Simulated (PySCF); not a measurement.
# AuS2⁺: the SCF solver's settings

The same problem is solved with other solver options, one edit a run.

Program: PySCF 2.14.0. Level of theory: method and basis as typed in the scripts. These are calculated values, not measurements.

4 further runs of the same task are left out: 4 that didn't finish. Runs told in other sessions of the task aren't counted.

**1. Starting geometry**

AuS2⁺: 3 atoms, charge 1, spin multiplicity 1.

Bond lengths: Au1–S2 2.345 Å, Au1–S3 2.345 Å, S2–S3 2.004 Å. Angles: S2–Au1–S3 50.6°, Au1–S2–S3 64.7°, Au1–S3–S2 64.7°.

**2. The base run**

Input file input.py:

```python
from pyscf import gto, scf
from scipy.optimize import minimize

mol = gto.M(
    atom='Au 0 0 -0.5192; S 1.0018 0 1.6008; S -1.0018 0 1.6008',
    basis='crenbl',
    ecp={'Au': 'crenbl', 'S': 'crenbl'},
    charge=1,
    spin=0,
    verbose=3,
)
mf = scf.RHF(mol)
mf.kernel()
g = mf.nuc_grad_method()
scan = g.as_scanner()
def energy_and_gradient(x):
    e, de = scan(mol.set_geom_(x.reshape(-1, 3), unit='bohr', inplace=False))
    print('step: E =', e, ' geometry (angstrom) =', (x*0.529177210903).round(5).tolist())
    return e, de.ravel()
res = minimize(energy_and_gradient, mol.atom_coords().ravel(), jac=True, method='BFGS', options={'gtol': 3e-4, 'maxiter': 30})
print(res.message)
mol_eq = mol.set_geom_(res.x.reshape(-1, 3), unit='bohr', inplace=False)
print('optimised geometry (angstrom)')
print(mol_eq.tostring('raw'))
print('orbital energies (hartree):', mf.mo_energy[..., max(0, mol.nelec[1]-3):mol.nelec[0]+3].round(4))
```

Launch:

```console
$ OMP_NUM_THREADS=1 python input.py
```

The log of this run is left out.

Base result: at the starting geometry E(SCF) = -154.499482 Eh; the optimisation lowers the energy by 1.407 eV.

**3. Smearing width 0.001 hartree**

Edit 1 changes smearing width: none → 0.001 hartree; step after the SCF: optimize → none.

Input file input.py:

```python
from pyscf import gto, scf

mol = gto.M(
    atom='Au 0 0 -0.5192; S 1.0018 0 1.6008; S -1.0018 0 1.6008',
    basis='crenbl',
    ecp={'Au': 'crenbl', 'S': 'crenbl'},
    charge=1,
    spin=0,
    verbose=3,
)
mf = scf.RHF(mol)
mf = scf.addons.smearing_(mf, sigma=0.001, method='fermi')
mf.kernel()
mf.dip_moment()
print('orbital energies (hartree):', mf.mo_energy[..., max(0, mol.nelec[1]-3):mol.nelec[0]+3].round(4))
```

Launch:

```console
$ OMP_NUM_THREADS=1 python input.py
```

Standard output:

```text
converged SCF energy = -154.499481984113

WARN: System has nonzero charge 1; the dipole moment is origin-dependent.
Location of origin: [0. 0. 0.]

Dipole moment(X, Y, Z, Debye):  0.00000, -0.00000,  0.94971
orbital energies (hartree): [-0.672  -0.6425 -0.5454 -0.2999 -0.1907 -0.1201]
```

Wall time 1.9 s (1 thread of Arm Neoverse N1, shared host).

This run: E(SCF) = -154.499482 Eh (no change).

The dipole of an ion depends on the origin. The energy is that at the smeared occupations, without the entropy term.

**4. Point-group symmetry on**

Edit 2 changes point-group symmetry: off → on.

Edit input.py of step 2 so:

```diff
@@ -9,2 +9,3 @@
     spin=0,
+    symmetry=True,
     verbose=3,
```

Launch:

```console
$ OMP_NUM_THREADS=1 python input.py
```

Standard output:

```text
converged SCF energy = -154.499481984111

WARN: Mole.unit (angstrom) is changed to bohr

converged SCF energy = -154.499481984118
--------------- SymAdaptedRHF_Scanner gradients ---------------
         x                y                z
0 Au     0.0000000000     0.0000000000     0.1174129551
1 S    -0.0572429366     0.0000000000    -0.0587064775
2 S     0.0572429366     0.0000000000    -0.0587064775
----------------------------------------------
step: E = -154.49948198411806  geometry (angstrom) = [0.0, 0.0, -0.5192, 1.0018, 0.0, 1.6008, -1.0018, 0.0, 1.6008]

WARN: Mole.unit (angstrom) is changed to bohr

converged SCF energy = -154.52072444729
--------------- SymAdaptedRHF_Scanner gradients ---------------
         x                y                z
0 Au     0.0000000000     0.0000000000     0.0783553120
1 S    -0.0177614084     0.0000000000    -0.0391776560
2 S     0.0177614084     0.0000000000    -0.0391776560
----------------------------------------------
step: E = -154.5207244472897  geometry (angstrom) = [0.0, 0.0, -0.58133, 1.03209, 0.0, 1.63187, -1.03209, 0.0, 1.63187]

WARN: Mole.unit (angstrom) is changed to bohr

converged SCF energy = -154.537984018267
--------------- SymAdaptedRHF_Scanner gradients ---------------
         x                y                z
0 Au     0.0000000000     0.0000000000     0.0381552225
1 S     0.0146416524     0.0000000000    -0.0190776113
2 S    -0.0146416524     0.0000000000    -0.0190776113
----------------------------------------------
step: E = -154.53798401826657  geometry (angstrom) = [0.0, 0.0, -0.68865, 1.05857, 0.0, 1.68553, -1.05857, 0.0, 1.68553]

WARN: Mole.unit (angstrom) is changed to bohr

converged SCF energy = -154.544724584956
--------------- SymAdaptedRHF_Scanner gradients ---------------
         x                y                z
0 Au     0.0000000000     0.0000000000     0.0195969869
1 S     0.0224196173     0.0000000000    -0.0097984935
2 S    -0.0224196173     0.0000000000    -0.0097984935
----------------------------------------------
step: E = -154.54472458495604  geometry (angstrom) = [0.0, 0.0, -0.77499, 1.06105, 0.0, 1.7287, -1.06105, 0.0, 1.7287]

WARN: Mole.unit (angstrom) is changed to bohr

converged SCF energy = -154.549119685235
--------------- SymAdaptedRHF_Scanner gradients ---------------
         x                y                z
0 Au     0.0000000000     0.0000000000     0.0074128802
1 S     0.0187906176     0.0000000000    -0.0037064401
2 S    -0.0187906176     0.0000000000    -0.0037064401
----------------------------------------------
step: E = -154.54911968523493  geometry (angstrom) = [0.0, 0.0, -0.86881, 1.04919, 0.0, 1.7756, -1.04919, 0.0, 1.7756]

WARN: Mole.unit (angstrom) is changed to bohr

converged SCF energy = -154.550955729751
--------------- SymAdaptedRHF_Scanner gradients ---------------
         x                y                z
0 Au     0.0000000000     0.0000000000     0.0017086596
1 S     0.0077667929     0.0000000000    -0.0008543298
2 S    -0.0077667929     0.0000000000    -0.0008543298
----------------------------------------------
step: E = -154.55095572975054  geometry (angstrom) = [0.0, 0.0, -0.94308, 1.03112, 0.0, 1.81274, -1.03112, 0.0, 1.81274]

WARN: Mole.unit (angstrom) is changed to bohr

converged SCF energy = -154.551187762938
--------------- SymAdaptedRHF_Scanner gradients ---------------
         x                y                z
0 Au     0.0000000000     0.0000000000     0.0001062412
1 S     0.0008272260     0.0000000000    -0.0000531206
2 S    -0.0008272260     0.0000000000    -0.0000531206
----------------------------------------------
step: E = -154.5511877629381  geometry (angstrom) = [0.0, 0.0, -0.97373, 1.02165, 0.0, 1.82807, -1.02165, 0.0, 1.82807]

WARN: Mole.unit (angstrom) is changed to bohr

converged SCF energy = -154.551189759604
--------------- SymAdaptedRHF_Scanner gradients ---------------
         x                y                z
0 Au     0.0000000000     0.0000000000    -0.0000198726
1 S     0.0000524106     0.0000000000     0.0000099363
2 S    -0.0000524106     0.0000000000     0.0000099363
----------------------------------------------
step: E = -154.55118975960434  geometry (angstrom) = [0.0, 0.0, -0.97655, 1.02066, 0.0, 1.82947, -1.02066, 0.0, 1.82947]
Optimization terminated successfully.

WARN: Mole.unit (angstrom) is changed to bohr

optimised geometry (angstrom)
Au          0.00000000        0.00000000       -0.97654767
S           1.02065930        0.00000000        1.82947384
S          -1.02065930        0.00000000        1.82947384
orbital energies (hartree): [-0.672  -0.6425 -0.5454 -0.2999 -0.1907 -0.1201]
```

Wall time 26 s (1 thread of Arm Neoverse N1, shared host).

Outcome: at the starting geometry E(SCF) = -154.499482 Eh (no change); the optimisation lowers the energy by 1.407 eV.

Relaxation path:

```tsv
step	energy from step 1 (hartree)
1	0.000000
2	-0.021242
3	-0.038502
4	-0.045243
5	-0.049638
6	-0.051474
7	-0.051706
8	-0.051708
```

Close pairs (by a distance rule), those that changed most:

```tsv
bond	before (Å)	after (Å)	change (Å)
Au1–S2	2.345	2.986	+0.641
Au1–S3	2.345	2.986	+0.641
S2–S3	2.004	2.041	+0.038
```

**5. Smearing width 0.2 hartree**

Edit 3 changes smearing width: none → 0.2 hartree; step after the SCF: optimize → none.

Input file input.py:

```python
from pyscf import gto, scf

mol = gto.M(
    atom='Au 0 0 -0.5192; S 1.0018 0 1.6008; S -1.0018 0 1.6008',
    basis='crenbl',
    ecp={'Au': 'crenbl', 'S': 'crenbl'},
    charge=1,
    spin=0,
    verbose=3,
)
mf = scf.RHF(mol)
mf = scf.addons.smearing_(mf, sigma=0.2, method='fermi')
mf.kernel()
mf.dip_moment()
print('orbital energies (hartree):', mf.mo_energy[..., max(0, mol.nelec[1]-3):mol.nelec[0]+3].round(4))
```

Launch:

```console
$ OMP_NUM_THREADS=1 python input.py
```

Standard output:

```text
converged SCF energy = -152.455319369083

WARN: System has nonzero charge 1; the dipole moment is origin-dependent.
Location of origin: [0. 0. 0.]

Dipole moment(X, Y, Z, Debye):  0.00000, -0.00000,  8.03388
orbital energies (hartree): [-0.7385 -0.7051 -0.5314 -0.5251 -0.3545 -0.2784]
```

It took 2 s on 1 thread of Arm Neoverse N1, shared host.

The smearing width (0.2 hartree) was meant as a poor choice, so the numbers below may not describe AuS2⁺ as the base run means it. This run: E(SCF) = -152.455319 Eh.

The dipole of an ion depends on the origin. The energy is that at the smeared occupations, without the entropy term.

**6. Second-order solver on**

Edit 4 changes second-order solver: off → on.

Edit input.py of step 2 so:

```diff
@@ -12,2 +12,3 @@
 mf = scf.RHF(mol)
+mf = mf.newton()
 mf.kernel()
```

Launch:

```console
$ OMP_NUM_THREADS=1 python input.py
```

Standard output:

```text
converged SCF energy = -154.499481984116

WARN: Mole.unit (angstrom) is changed to bohr

converged SCF energy = -154.499481984118
--------------- SecondOrderRHF_Scanner gradients ---------------
         x                y                z
0 Au    -0.0000000000    -0.0000000000     0.1174129458
1 S    -0.0572428935     0.0000000000    -0.0587064729
2 S     0.0572428935     0.0000000000    -0.0587064729
----------------------------------------------
step: E = -154.49948198411778  geometry (angstrom) = [0.0, 0.0, -0.5192, 1.0018, 0.0, 1.6008, -1.0018, 0.0, 1.6008]

WARN: Mole.unit (angstrom) is changed to bohr

converged SCF energy = -154.520724444643
--------------- SecondOrderRHF_Scanner gradients ---------------
         x                y                z
0 Au    -0.0000000001    -0.0000000000     0.0783555012
1 S    -0.0177620102     0.0000000000    -0.0391777505
2 S     0.0177620103     0.0000000000    -0.0391777508
----------------------------------------------
step: E = -154.52072444464346  geometry (angstrom) = [0.0, 0.0, -0.58133, 1.03209, -0.0, 1.63187, -1.03209, -0.0, 1.63187]

WARN: Mole.unit (angstrom) is changed to bohr

converged SCF energy = -154.537984069957
--------------- SecondOrderRHF_Scanner gradients ---------------
         x                y                z
0 Au    -0.0000000079    -0.0000000000     0.0381548910
1 S     0.0146425422     0.0000000000    -0.0190774354
2 S    -0.0146425343     0.0000000000    -0.0190774556
----------------------------------------------
step: E = -154.53798406995693  geometry (angstrom) = [0.0, 0.0, -0.68865, 1.05857, -0.0, 1.68553, -1.05857, -0.0, 1.68553]

WARN: Mole.unit (angstrom) is changed to bohr

converged SCF energy = -154.544724509464
--------------- SecondOrderRHF_Scanner gradients ---------------
         x                y                z
0 Au     0.0000000089    -0.0000000000     0.0195971110
1 S     0.0224199165     0.0000000000    -0.0097985688
2 S    -0.0224199254     0.0000000000    -0.0097985422
----------------------------------------------
step: E = -154.54472450946395  geometry (angstrom) = [0.0, 0.0, -0.77499, 1.06105, -0.0, 1.7287, -1.06105, -0.0, 1.7287]

WARN: Mole.unit (angstrom) is changed to bohr

converged SCF energy = -154.549119723922
--------------- SecondOrderRHF_Scanner gradients ---------------
         x                y                z
0 Au    -0.0000000033     0.0000000000     0.0074129316
1 S     0.0187905609    -0.0000000000    -0.0037064602
2 S    -0.0187905577    -0.0000000000    -0.0037064714
----------------------------------------------
step: E = -154.54911972392233  geometry (angstrom) = [0.0, 0.0, -0.86881, 1.04919, -0.0, 1.77561, -1.04919, -0.0, 1.77561]

WARN: Mole.unit (angstrom) is changed to bohr

converged SCF energy = -154.550955759905
--------------- SecondOrderRHF_Scanner gradients ---------------
         x                y                z
0 Au    -0.0000000665     0.0000000000     0.0017085992
1 S     0.0077664378    -0.0000000000    -0.0008541940
2 S    -0.0077663714    -0.0000000000    -0.0008544052
----------------------------------------------
step: E = -154.55095575990495  geometry (angstrom) = [0.0, 0.0, -0.94308, 1.03112, -0.0, 1.81274, -1.03112, -0.0, 1.81274]

WARN: Mole.unit (angstrom) is changed to bohr

converged SCF energy = -154.551187763757
--------------- SecondOrderRHF_Scanner gradients ---------------
         x                y                z
0 Au     0.0000000231     0.0000000000     0.0001062115
1 S     0.0008271568    -0.0000000000    -0.0000531451
2 S    -0.0008271799    -0.0000000000    -0.0000530663
----------------------------------------------
step: E = -154.55118776375662  geometry (angstrom) = [0.0, 0.0, -0.97373, 1.02165, -0.0, 1.82807, -1.02165, -0.0, 1.82807]

WARN: Mole.unit (angstrom) is changed to bohr

converged SCF energy = -154.551189759629
--------------- SecondOrderRHF_Scanner gradients ---------------
         x                y                z
0 Au     0.0000000079     0.0000000000    -0.0000198037
1 S     0.0000521731    -0.0000000000     0.0000098875
2 S    -0.0000521810    -0.0000000000     0.0000099162
----------------------------------------------
step: E = -154.55118975962915  geometry (angstrom) = [0.0, 0.0, -0.97655, 1.02066, -0.0, 1.82947, -1.02066, -0.0, 1.82947]
Optimization terminated successfully.

WARN: Mole.unit (angstrom) is changed to bohr

optimised geometry (angstrom)
Au          0.00000004        0.00000000       -0.97654763
S           1.02065917       -0.00000000        1.82947375
S          -1.02065921       -0.00000000        1.82947388
orbital energies (hartree): [-0.672  -0.6425 -0.5454 -0.2999 -0.1907 -0.1201]
```

Wall time 27 s (1 thread of Arm Neoverse N1, shared host).

Outcome: at the starting geometry E(SCF) = -154.499482 Eh (no change); the optimisation lowers the energy by 1.407 eV.

Relaxation path:

```tsv
step	energy from step 1 (hartree)
1	0.000000
2	-0.021242
3	-0.038502
4	-0.045243
5	-0.049638
6	-0.051474
7	-0.051706
8	-0.051708
```

Close pairs (by a distance rule), those that changed most:

```tsv
bond	before (Å)	after (Å)	change (Å)
Au1–S3	2.345	2.986	+0.641
Au1–S2	2.345	2.986	+0.641
S2–S3	2.004	2.041	+0.038
```

**7. Side by side**

```tsv
run	E(SCF) (hartree)	from base (eV)	after the SCF
base	-154.499482	0	-1.407 eV
smearing width 0.001 hartree	-154.499482	0.0000	n/a
point-group symmetry on	-154.499482	0.0000	-1.407 eV
smearing width 0.2 hartree (poor choice)	-152.455319	not comparable	n/a
second-order solver on	-154.499482	0.0000	-1.407 eV
```

SCF columns refer to the geometry typed in the script.

Wall time on 1 thread of Arm Neoverse N1, shared host, start-up included: base 26 s; smearing width 0.001 hartree 1.9 s; point-group symmetry on 26 s; smearing width 0.2 hartree (poor choice) 2 s; second-order solver on 27 s.

**Reading.** No change of the SCF energy comes from smearing width 0.001 hartree or point-group symmetry on or second-order solver on. Rows marked «poor choice» come from settings spoiled on purpose.
